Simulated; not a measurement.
# Ca3SiN2: what a guessed cell relaxes into, part 3 of 4

Aim: relax a trial structure of Ca3SiN2 and see where it ends.

DFT PBE, scalar-relativistic, plane waves, PAW. Earlier steps stand in the parts before.

## 5. Coarse relaxation, continued

The end of the coarse run is made exact in the group found at a tolerance of 0.06 Å and reduced to its primitive cell.

input.yaml

```yaml
crystal:
  lattice:
    - [-2.3978262254, 2.3978262254, 4.6916596074]
    - [2.3978262254, -2.3978262254, 4.6916596074]
    - [2.3978262254, 2.3978262254, -4.6916596074]
  atoms:
    - { symbol: Ca, position: [0.75, 0.25, 0.5] }
    - { symbol: Ca, position: [0.25, 0.75, 0.5] }
    - { symbol: Ca, position: [0.5, 0.5, 0.0] }
    - { symbol: Si, position: [0.0, 0.0, 0.0] }
    - { symbol: "N", position: [0.5, 0.0, 0.5] }
    - { symbol: "N", position: [0.0, 0.5, 0.5] }
basis:
  ecutwfc: 420
kpoints:
  mp_grid: { grid: [6, 6, 6] }
hamiltonian:
  xc: pbe
scf:
  occupations: { method: gaussian, width: 0.1 }
  lower_state_search: "off"
output:
  forces: true
  stress: true
  eigenvalues: true
relax:
  adjacent_minimum: "off"
  f_tol: 0.04
  max_steps: 70
  cell: { stress_tol: 0.4 }
```

Started as:

```console
$ dft run input.yaml --threads 1 --pin off --max-ram 2560MiB --backend cpu --events-out ev --progress --plain --runs-dir out
```

Output:

```text
Warning: RAYON_NUM_THREADS=1 ignored (pool sized by the plan → 1); use --threads N
Engine: dft, x86_64-unknown-linux-gnu
Pseudopotentials: kind: paw
Pseudopotential: Ca, paw, valence charge 10, recommended cutoff 420 eV (normal), Ca.paw
Pseudopotential: Si, paw, valence charge 4, recommended cutoff 420 eV (normal), Si.paw
Pseudopotential: N, paw, valence charge 5, recommended cutoff 420 eV (normal), N.paw
Functional definition: PBE
  parameter kappa = 0.804
  parameter beta = 0.06672455060314922
  exchange = pbe_x(kappa = kappa, mu = beta*pi^2/3)
  correlation = pbe_c(beta = beta)
Crystal: 6 atoms, lattice volume = 107.900 Å³
Basis set: ecut = 420 eV, 2107 PW (Γ), exchange–correlation on 80×80×80 points (8 copies of the dense FFT grid, shifted against one another)
Bands: 28, of which v1, the nominal top of the filled ones, is band 22 counted from 1 (21 counted from 0)
Symmetry: 16 space group operations
Space group: I4/mmm (ITA 139), of the structure as read, at distance tolerance 4.8e-5 Å
k-points: 30 of 216
Non-local potential: Ca, projectors of the file, l = 0: 3, l = 1: 2, l = 2: 2
Non-local potential: Si, projectors of the file, l = 0: 2, l = 1: 2, l = 2: 2
Non-local potential: N, projectors of the file, l = 0: 2, l = 1: 2, l = 2: 1
PAW form: soft (Blöchl's): semilocal exchange-correlation on the pseudo side does not see the compensation charge
PAW one-centre angular grid: Ca, 110 points (default); XC on 64 Gauss nodes
PAW one-centre angular grid: Si, 110 points (default); XC on 64 Gauss nodes
PAW one-centre angular grid: N, 110 points (default); XC on 64 Gauss nodes
Initial density: superposition of atomic densities (neutral atoms: chi_scale 0, normalization atom), corrected by the library's trained network
Initial wavefunctions: pseudopotential atomic-orbital guess
Functional: x = pbe(κ = 0.804, μ = 0.2195149727645171), c = pbe(β = 0.06672455060314922)
SCF iter   1: F=—  HF=-6855.328786 eV  |F-HF|=—  |Δ(HF+E_count)|=         —  Δρ=4.50e-3  dr2=4.10e-2  ethr=1.77e-3  ⟨swp⟩=8.5  Hψ=4332  notcnv=0
preconditioner: auto → Resta (q_TF=auto, 2.349 Å⁻¹)  ε∞=3.3  [insulator: Δε(μ)=0.125 eV  Ē_g=14.629 eV  σ=0.100 eV  W_gap=0.60  n_scr=22 (ndim 8)  ℏωp=22.0 eV  f_vac=0.000  D(μ)=0.95/eV (n_scr^D=0)  ε∞_Penn≈3.3]
SCF iter   2: F=—  HF=-6855.323763 eV  |F-HF|=—  |Δ(HF+E_count)|=   5.02e-3  Δρ=1.68e-3  dr2=5.12e-3  ethr=9.33e-5  ⟨swp⟩=2.0  Hψ=1215  notcnv=0
preconditioner: auto → Kerker (q_TF=auto, 2.349 Å⁻¹)  [metal: Δε(μ)=0.094 eV  Ē_g=14.609 eV  σ=0.100 eV  W_gap=0.45  n_scr=22 (ndim 8)  ℏωp=22.0 eV  f_vac=0.000  D(μ)=1.00/eV (n_scr^D=0)]
SCF iter   3: F=—  HF=-6855.323217 eV  |F-HF|=—  |Δ(HF+E_count)|=   5.46e-4  Δρ=6.90e-4  dr2=8.65e-4  ethr=1.16e-5  ⟨swp⟩=2.0  Hψ=996  notcnv=0
SCF iter   4: F=—  HF=-6855.323180 eV  |F-HF|=—  |Δ(HF+E_count)|=   3.69e-5  Δρ=2.08e-4  dr2=9.22e-5  ethr=1.97e-6  ⟨swp⟩=2.0  Hψ=1037  notcnv=0
SCF iter   5: F=—  HF=-6855.323219 eV  |F-HF|=—  |Δ(HF+E_count)|=   3.83e-5  Δρ=4.17e-5  dr2=4.18e-6  ethr=2.09e-7  ⟨swp⟩=2.7  Hψ=1227  notcnv=0
SCF iter   6: F=—  HF=-6855.323218 eV  |F-HF|=—  |Δ(HF+E_count)|=   4.17e-7  Δρ=9.33e-6  dr2=1.26e-7  ethr=9.51e-9  ⟨swp⟩=2.0  Hψ=1051  notcnv=0
SCF iter   7: F=-6855.323218 eV  HF=-6855.323218 eV  |F-HF|=4.05e-9  |Δ(HF+E_count)|=   7.77e-9  Δρ=2.52e-6  dr2=1.05e-8  ethr=2.27e-10  ⟨swp⟩=8.7  Hψ=3756  notcnv=0
SCF 1 converged in 7 iterations: F = -6855.323218 eV  dr2 = 1.05e-8
relax step   1: F+E_penalty+E_count = -6855.32321841 eV  Δ(F+E_penalty+E_count) = +0.000e0 eV  max|allowed force component| = 1.099e-17 eV/Å  Δτ_max = 0.0000 Å  P = -0.015 GPa  Ω = 107.900 Å³  (7 SCF iters, dr2 threshold 1.00e-7 eV, accepted)
Crystal: 6 atoms, lattice volume = 107.918 Å³
Initial density: handed on by an earlier stage of this run
Initial wavefunctions: those handed on with the density
iter 1 solved again at ethr=1.45e-6 eV; its pass at ethr=3.10e-3 eV (dr2=6.39e-4 eV) is discarded
SCF iter   1: F=—  HF=-6855.324003 eV  |F-HF|=—  |Δ(HF+E_count)|=         —  Δρ=5.98e-4  dr2=6.71e-4  ethr=1.45e-6  ⟨swp⟩=2.0  Hψ=4410  notcnv=0
preconditioner: auto → Resta (q_TF=auto, 2.349 Å⁻¹)  ε∞=3.3  [insulator: Δε(μ)=0.108 eV  Ē_g=14.600 eV  σ=0.100 eV  W_gap=0.52  n_scr=22 (ndim 8)  ℏωp=22.0 eV  f_vac=0.000  D(μ)=1.01/eV (n_scr^D=0)  ε∞_Penn≈3.3]
SCF iter   2: F=—  HF=-6855.323880 eV  |F-HF|=—  |Δ(HF+E_count)|=   1.23e-4  Δρ=2.05e-4  dr2=5.00e-5  ethr=1.45e-6  ⟨swp⟩=2.0  Hψ=1018  notcnv=0
preconditioner: auto → Kerker (q_TF=auto, 2.349 Å⁻¹)  [metal: Δε(μ)=0.104 eV  Ē_g=14.598 eV  σ=0.100 eV  W_gap=0.50  n_scr=22 (ndim 8)  ℏωp=22.0 eV  f_vac=0.000  D(μ)=1.02/eV (n_scr^D=0)]
SCF iter   3: F=—  HF=-6855.323902 eV  |F-HF|=—  |Δ(HF+E_count)|=   2.25e-5  Δρ=9.71e-5  dr2=1.78e-5  ethr=1.14e-7  ⟨swp⟩=2.2  Hψ=1076  notcnv=0
SCF iter   4: F=—  HF=-6855.323899 eV  |F-HF|=—  |Δ(HF+E_count)|=   3.71e-6  Δρ=2.72e-5  dr2=1.35e-6  ethr=4.04e-8  ⟨swp⟩=2.0  Hψ=1043  notcnv=0
iter 5 did not close the SCF: its close was put off for the readings that it lacked (scf_convergence_deferred on its scf_iter line)
SCF iter   5: F=-6855.323898 eV  HF=-6855.323898 eV  |F-HF|=7.81e-8  |Δ(HF+E_count)|=   2.36e-7  Δρ=9.53e-6  dr2=1.22e-7  ethr=3.07e-9  ⟨swp⟩=2.0  Hψ=1149  notcnv=0
SCF iter   6: F=-6855.323898 eV  HF=-6855.323898 eV  |F-HF|=6.28e-9  |Δ(HF+E_count)|=   1.79e-8  Δρ=2.23e-6  dr2=1.06e-8  ethr=2.77e-10  ⟨swp⟩=2.0  Hψ=2660  notcnv=0
SCF 2 converged in 6 iterations: F = -6855.323898 eV  dr2 = 1.06e-8
relax step   2: F+E_penalty+E_count = -6855.32389831 eV  Δ(F+E_penalty+E_count) = -6.799e-4 eV  max|allowed force component| = 8.095e-18 eV/Å  Δτ_max = 0.0000 Å  P = +0.061 GPa  Ω = 107.918 Å³  energy of the carried Pulay correction = +3.035e-6 eV  (6 SCF iters, dr2 threshold 5.54e-7 eV, accepted)
Initial wavefunctions: pseudopotential atomic-orbital guess (no wavefunctions were taken with the density)
iter 1 solved again at ethr=1.68e-6 eV; its pass at ethr=3.10e-3 eV (dr2=7.38e-4 eV) is discarded
SCF iter   1: F=—  HF=-6855.323952 eV  |F-HF|=—  |Δ(HF+E_count)|=         —  Δρ=1.24e-5  dr2=2.72e-8  ethr=1.68e-6  ⟨swp⟩=2.7  Hψ=6223  notcnv=0
eigensolver tolerance schedule: the retry pair's looser diagonalisation over-reported the residual by 27175.02 of it (diagonalisation noise at an unbounded share of the residual, at the tolerance the schedule requests for it); recorded, not acted on — ethr = c·dr2/N_el stays at c = 1.0e-1
preconditioner: auto → Kerker (q_TF=auto, 2.349 Å⁻¹)  [metal: Δε(μ)=0.103 eV  Ē_g=14.597 eV  σ=0.100 eV  W_gap=0.49  n_scr=22 (ndim 8)  ℏωp=22.0 eV  f_vac=0.000  D(μ)=1.02/eV (n_scr^D=0)]
SCF iter   2: F=—  HF=-6855.323986 eV  |F-HF|=—  |Δ(HF+E_count)|=   3.37e-5  Δρ=6.42e-6  dr2=9.64e-9  ethr=6.18e-11  ⟨swp⟩=3.2  Hψ=1936  notcnv=0
iter 3 did not close the SCF: its close was put off for the readings that it lacked (scf_convergence_deferred on its scf_iter line)
SCF iter   3: F=-6855.323986 eV  HF=-6855.323986 eV  |F-HF|=3.92e-9  |Δ(HF+E_count)|=   7.15e-8  Δρ=1.89e-6  dr2=2.35e-9  ethr=2.19e-11  ⟨swp⟩=2.0  Hψ=1138  notcnv=0
iter 4 did not close the SCF: its close was put off for the readings that it lacked (scf_convergence_deferred on its scf_iter line)
SCF iter   4: F=-6855.323986 eV  HF=-6855.323986 eV  |F-HF|=2.09e-10  |Δ(HF+E_count)|=   4.60e-9  Δρ=4.83e-7  dr2=5.55e-10  ethr=5.34e-12  ⟨swp⟩=2.1  Hψ=1071  notcnv=0
iter 5 did not close the SCF: its close was put off for the readings that it lacked (scf_convergence_deferred on its scf_iter line)
SCF iter   5: F=-6855.323986 eV  HF=-6855.323986 eV  |F-HF|=6.37e-12  |Δ(HF+E_count)|=  6.82e-11  Δρ=1.92e-7  dr2=4.61e-11  ethr=1.26e-12  ⟨swp⟩=2.1  Hψ=1063  notcnv=0
SCF iter   6: F=-6855.323986 eV  HF=-6855.323986 eV  |F-HF|=1.82e-12  |Δ(HF+E_count)|=  2.09e-11  Δρ=2.81e-8  dr2=8.81e-13  ethr=1.00e-12  ⟨swp⟩=2.2  Hψ=2089  notcnv=0
SCF 3 converged in 6 iterations: F = -6855.323986 eV  dr2 = 8.81e-13
relax step   3: F+E_penalty+E_count = -6855.32398564 eV  Δ(F+E_penalty+E_count) = -8.733e-5 eV  max|allowed force component| = 9.541e-18 eV/Å  Δτ_max = 0.0000 Å  P = +0.061 GPa  Ω = 107.918 Å³  stress off target by 8.84e-2 GPa  SCF on the basis re-selected at this cell (its energy is not comparable with the rows above)  (6 SCF iters)
basis re-selected at this cell: Δ(F+E_penalty+E_count) = -8.733e-5 eV, ΔP = +0.000 GPa vs the last step (what re-selecting the basis moved, of the pressure what is left beyond the Pulay correction that the steps carried, after the strain that the cell walked since its last selection, with what the two solves' SCF thresholds leave and, on support functions, any second-order correction that the steps lacked; it is no measure of the basis error at this ecutwfc). This SCF's stress stands 8.84e-2 GPa from its target on what of the cell is left free (relax.cell.stress_tol is 4.00e-1 GPa) and its largest allowed force component is 9.54e-18 eV/Å (relax.f_tol is 4.00e-2 eV/Å): within both
SCF converged after 6 iterations
Free energy (F): -6855.323986 eV
Harris-Foulkes:  -6855.323986 eV  (|F-HF|=1.82e-12)
Internal energy: -6855.318904 eV  (E = F + TS)
E sigma→0 (E₀):  -6855.321445 eV
Entropy (-TS):   -0.005082 eV (-0.847 meV/atom)
Fermi energy:    8.479817 eV
--- Per-component energies (eV) ---
  E_band       = -342.796204
  E_kinetic    = 1134.418569
  E_local      = -2569.184100  (includes V_loc(G=0)·N_el)
  E_nonlocal   = 307.585013
  E_hartree    = 865.718190
  E_xc         = -588.375849
  E_vxc        = -714.890236  (∫ρ·V_xc dr)
  E_paw        = -3340.360020  (= ΣΔE_a)
  E_vpaw       = -232.161991  (= ΣTr[D̂ρ^β])
  E_aug_tail   = 0.000166  (compensation charges beyond the density's cutoff)
  E_ewald      = -2665.120872
  E_smearing   = -0.005082  (= −TS)
  E_closure    = -0.000000  (closes the sum)
  Σ components = -6855.323986   (vs F -6855.323986, Δ=0.00e0)
--- Forces (eV/Å), atoms counted from 1 ---
  atom   1  Ca     0.00000000     0.00000000     0.00000000
  atom   2  Ca    -0.00000000     0.00000000     0.00000000
  atom   3  Ca     0.00000000     0.00000000     0.00000000
  atom   4  Si     0.00000000    -0.00000000     0.00000000
  atom   5  N      0.00000000     0.00000000     0.00000000
  atom   6  N      0.00000000     0.00000000     0.00000000
  max |Σ_I F_I| component: 2.60e-17 eV/Å
--- Stress (GPa, compression-positive) ---
        0.088422       0.000000       0.000000
        0.000000       0.088422       0.000000
       -0.000000      -0.000000       0.007211
  P = ⅓ Tr σ = 0.0614 GPa (0.614 kbar)
--- Band table (eV; the first three rows and the last of 30) ---
  k-point 0: bands = ["-32.0032", "-31.9396", "-31.1162", "-13.3269", "-13.3269", "-13.0630", "-13.0630", "-12.9864", "-12.8846", "-12.4014", "-12.1353", "-12.1353", "-4.9829", "-3.5724", "3.2670", "4.3943", "4.3943", "6.0260", "6.3788", "7.3342", "7.7946", "7.7946", "8.0718", "9.7124", "10.8417", "10.8417", "11.9613", "12.8721"]
  k-point 1: bands = ["-31.9949", "-31.9470", "-31.1167", "-13.3502", "-13.2528", "-13.1429", "-13.0549", "-12.9532", "-12.9223", "-12.4128", "-12.1577", "-12.1215", "-4.7660", "-3.5717", "2.1662", "4.8564", "5.2706", "6.1316", "6.1640", "7.2580", "7.5462", "7.9965", "8.0674", "10.1866", "10.5787", "10.9962", "11.1782", "12.5557"]
  k-point 2: bands = ["-31.9783", "-31.9617", "-31.1176", "-13.3928", "-13.3003", "-13.1014", "-13.0386", "-12.9927", "-12.8841", "-12.4422", "-12.1979", "-12.0986", "-4.2837", "-3.5656", "0.9432", "5.5289", "5.7623", "6.0443", "6.4801", "7.1222", "7.4054", "7.7798", "9.4430", "9.8422", "10.3077", "10.3080", "11.5965", "11.6770"]
  k-point 29: bands = ["-31.9995", "-31.9405", "-31.1196", "-13.3465", "-13.3465", "-13.0534", "-13.0534", "-12.9807", "-12.8073", "-12.5095", "-12.1234", "-12.1234", "-4.4891", "-4.0198", "3.5075", "4.2211", "4.5722", "4.5722", "7.4312", "7.6367", "7.6367", "7.9019", "8.5451", "9.9650", "9.9650", "10.2669", "11.9496", "12.0511"]
--- Relaxed structure (2 steps of the walk, 2 accepted, 1 SCFs on fresh bases) ---
  F+E_penalty+E_count = -6855.32398564 eV   max|allowed force component| = 9.541e-18 eV/Å   (the final SCF, on the basis selected at the relaxed cell)
  cell:  # Å, volume = 107.9183 Å³
    - [-2.4011290764173863, 2.4011290764173863, 4.679548040541485]
    - [2.4011290764173863, -2.4011290764173863, 4.679548040541485]
    - [2.4011290764173863, 2.4011290764173863, -4.679548040541485]
  atoms:
    - { symbol: Ca, position: [0.7500000000000001, 0.24999999999999992, 0.5000000000000001] }
    - { symbol: Ca, position: [0.24999999999999992, 0.7500000000000001, 0.5000000000000001] }
    - { symbol: Ca, position: [0.49999999999999994, 0.49999999999999994, 2.531414422204714e-35] }
    - { symbol: Si, position: [9.611305402971691e-36, 2.3939191717711438e-35, -4.078741359670439e-36] }
    - { symbol: N, position: [0.5, 2.7882746461117793e-36, 0.5] }
    - { symbol: N, position: [1.7466802311304407e-35, 0.5, 0.5] }
```

Wall time 31 s (1 thread of AMD EPYC (Zen 3), shared host); peak memory 0.44 GiB.

Relaxation path:

```csv
step,E - E(step 1) (eV/cell),largest force component (eV/Å),pressure (GPa),volume (Å³)
1,0.0000,0.0000,-0.01,107.90
2,-0.0007,0.0000,0.06,107.92
3,-0.0008,0.0000,0.06,107.92
```

Step 1 is the start. Step 3 repeats the geometry before it on a plane-wave basis chosen anew for that cell, so its energy need not be comparable with the rows above.

Lengths and angles in the start's conventional setting:

|  | before | after | change |
| --- | --- | --- | --- |
| a (Å) | 4.796 | 4.802 | +0.1 % |
| b (Å) | 4.796 | 4.802 | +0.1 % |
| c (Å) | 9.383 | 9.359 | -0.3 % |
| volume (Å³/atom) | 17.98 | 17.99 | 0.0 % |
| shortest distance (Å) | 2.346 | 2.340 | -0.3 % |
| space group (0.01 Å) | I4/mmm | I4/mmm | same |

Forces and stress were held to the start's 16 operations: a distortion of lower symmetry was not tested.

## 6. Spin check on a coarse mesh

input.yaml

```yaml
crystal:
  lattice:
    - [-2.4011290764, 2.4011290764, 4.6795480405]
    - [2.4011290764, -2.4011290764, 4.6795480405]
    - [2.4011290764, 2.4011290764, -4.6795480405]
  atoms:
    - { symbol: Ca, position: [0.75, 0.25, 0.5] }
    - { symbol: Ca, position: [0.25, 0.75, 0.5] }
    - { symbol: Ca, position: [0.5, 0.5, 0.0] }
    - { symbol: Si, position: [0.0, 0.0, 0.0] }
    - { symbol: "N", position: [0.5, 0.0, 0.5], spin: 1.0 }
    - { symbol: "N", position: [0.0, 0.5, 0.5], spin: 1.0 }
basis:
  ecutwfc: 420
kpoints:
  mp_grid: { grid: [6, 6, 6] }
hamiltonian:
  xc: pbe
scf:
  occupations: { method: gaussian, width: 0.1 }
  lower_state_search: "off"
output:
  forces: true
  stress: true
  eigenvalues: true
  populations: true
magnetization:
  spin_polarized: true
```

Started as:

```console
$ dft run input.yaml --threads 1 --pin off --max-ram 2560MiB --backend cpu --events-out ev --progress --plain --runs-dir out
```

Output, shortened:

```text
[...]
SCF converged after 16 iterations
Magnetization: -0.0000 μB (22.0000 up, 22.0000 down)
Absolute magnetization: 0.0000 μB (∫|ρ↑−ρ↓|, with the PAW one-centre terms)
Spin contamination: 0.0000 ħ² per cell (⟨S²⟩ above its minimum at these occupations)
[...]
        0.000000       0.088420       0.000000
        0.000000       0.000000       0.007220
  P = ⅓ Tr σ = 0.0614 GPa (0.614 kbar)
--- Band table (eV; the first three rows and the last of 60) ---
[...]
--- Löwdin populations: 6 sites ---
  site symbol       q [e]    m [muB]
     0     Ca      8.5736    -0.0000
     1     Ca      8.5736    -0.0000
     2     Ca      8.5090    -0.0000
     3     Si      4.2394     0.0000
     4      N      6.3883     0.0000
     5      N      6.3883     0.0000
  spilling = 0.030175 (of n_electrons = 44.000000)
```

Wall time 40 s (1 thread of AMD EPYC (Zen 3), shared host); peak memory 0.47 GiB.

By site:

```
atom  Löwdin electrons
 Ca1              8.57
 Ca2              8.57
 Ca3              8.51
 Si4              4.24
  N5              6.39
  N6              6.39
```

The Löwdin counts miss 1.33 of the 44 electrons, which the atomic orbitals do not span, so they are no charges.

The same cell is solved with trial moments on N. The largest site moment that stays is 0.00 μB and the cell's total 0.00 μB. The workflow keeps spin only above 0.25 μB on a site, so the next run goes without spin.

(Continued in part 4 of 4.)
